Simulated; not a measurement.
**ScBi (CsCl type): how the settings move a single-point run**

How sensitive is a single-point run of ScBi (CsCl type) to its settings? A reference run comes first, then four runs with altered input.

Program: an electronic-structure code. Level of theory: reference: DFT PBE, scalar-relativistic, plane waves, PAW. These are calculated values, not measurements.

2 further runs of the same task are left out: 2 that didn't finish. Runs told in other sessions of the task aren't counted.

### Step 1. The structure to begin with

The structure is cubic, space group Pm-3m (No. 221). The conventional cell has a = 3.725 Å, b = 3.725 Å, c = 3.725 Å, α = 90.00°, β = 90.00°, γ = 90.00°. Sc (site symmetry m-3m) is surrounded by 8 Bi at 3.23 Å. Bi (site symmetry m-3m) is surrounded by 8 Sc at 3.23 Å.

Structure file:

```xyz
2
Lattice="3.7254 0.0000 0.0000 0.0000 3.7254 0.0000 0.0000 0.0000 3.7254" Properties=species:S:1:pos:R:3 pbc="T T T"
Sc    0.0000    0.0000    0.0000
Bi    1.8627    1.8627    1.8627
```

### Step 2. Baseline

Input file input.yaml:

```yaml
crystal:
  lattice:
    - [3.7254356974, 0.0, 0.0]
    - [0.0, 3.7254356974, 0.0]
    - [0.0, 0.0, 3.7254356974]
  atoms:
    - { symbol: Sc, position: [0.0, 0.0, 0.0] }
    - { symbol: Bi, position: [0.5, 0.5, 0.5] }
basis:
  ecutwfc: 420
  ecutrho_ratio: 4
kpoints:
  mp_grid: { grid: [10, 10, 10] }
hamiltonian:
  xc: pbe
scf:
  occupations: { method: gaussian, width: 0.05 }
output:
  forces: true
  stress: true
  eigenvalues: true
```

On the command line:

```bash
$ dft run input.yaml --threads 2 --pin off --max-ram 2662MiB --backend cpu --events-out ev --progress --plain --runs-dir out
```

### Step 3. Changing settings: symmetry.detect false

Edit input.yaml of step 2 so:

```diff
@@ -8,2 +8,3 @@
     - { symbol: Bi, position: [0.5, 0.5, 0.5] }
+  symmetry: { detect: false }
 basis:
@@ -20,2 +21,5 @@
   stress: true
-  eigenvalues: true
+  write_density: true
+  write_potential: true
+  elf: true
+  volumetric_format: npy
```

### Step 4. Changing settings: basis.precision f64, occupations.method tetrahedron, eigensolver.kind davidson, preconditioner kerker_dos, width left out

Edit input.yaml of step 2 so:

```diff
@@ -11,2 +11,3 @@
   ecutrho_ratio: 4
+  precision: f64
 kpoints:
@@ -16,3 +17,5 @@
 scf:
-  occupations: { method: gaussian, width: 0.05 }
+  occupations: { method: tetrahedron }
+  eigensolver: { kind: davidson }
+  mixing: { preconditioner: kerker_dos }
 output:
@@ -20,2 +23 @@
   stress: true
-  eigenvalues: true
```

### Step 5. Changed: eigensolver.kind davidson, n_extra_bands 32

Edit input.yaml of step 2 so:

```diff
@@ -17,2 +17,4 @@
   occupations: { method: gaussian, width: 0.05 }
+  eigensolver: { kind: davidson }
+  n_extra_bands: 32
 output:
@@ -20,2 +22 @@
   stress: true
-  eigenvalues: true
```

### Step 6. Changed: hubbard.sites [{species: Sc, l: d, u_eff: 3.0}], hubbard.double_counting amf

Edit input.yaml of step 2 so:

```diff
@@ -15,2 +15,3 @@
   xc: pbe
+  hubbard: { sites: [{ species: Sc, l: d, u_eff: 3.0 }], double_counting: amf }
 scf:
@@ -20,2 +21 @@
   stress: true
-  eigenvalues: true
```

What does the calculation give? Wanted: for each run, ending; energy change; pressure; gap; force.

The runs gave:

```csv
run,ending,energy change,pressure (GPa),gap (eV),force (eV/Å),cycles,time
reference,converged,0,0.0,0.00,0.00,6,2.4 s
1: symmetry.detect false,converged,0.0 meV/atom,0.0,0.00,0.00,6,51 s
"2: basis.precision f64, occupations.method tetrahedron, eigensolver.kind davidson, preconditioner kerker_dos, width left out",converged,-6.4 meV/atom (σ→0),0.0,0.00,0.00,7,3.3 s
"3: eigensolver.kind davidson, n_extra_bands 32",converged,0.0 meV/atom,0.0,0.00,0.00,6,4.9 s
"4: hubbard.sites [{species: Sc, l: d, u_eff: 3.0}], hubbard.double_counting amf",converged,-5.9 meV/atom (Hubbard term changed: no physical gain or loss),0.3,0.00,0.00,9,4.4 s
```

Times don't compare one to one where runs were asked for different outputs or read a saved state (see the inputs); cycles may leave out searches for a lower state.

Residual by cycle in the longest SCF loop of each run; runs are numbered as in the table. The quantity is the density residual dr2, in eV.

```csv
cycle,reference,run 1,run 2,run 3,run 4
1,0.0627,0.0628,0.0758,0.062,2.41
2,0.00519,0.00517,0.00833,0.0261,0.144
3,0.00151,0.00151,0.00191,2.9e-4,0.0326
4,3.9e-5,4.0e-5,6.0e-5,7.9e-6,0.00635
5,1.2e-6,1.4e-6,1.3e-5,7.9e-7,0.00166
6,3.3e-8,3.4e-8,3.5e-7,5.2e-8,8.2e-4
7,-,-,3.1e-8,-,2.8e-5
8,-,-,-,-,5.6e-6
9,-,-,-,-,5.8e-8
```

A changed U is a change of model: its shifts are not errors of convergence.

Cost: 5 timed runs behind this (inputs of 2 atoms) needed 2.4 to 51 s of wall time each (median 4.4 s), on 2 threads of Arm Neoverse N1. Of these: PBE single point, 2.4 s. The hosts were shared, so the times are rough. The program was a development build.
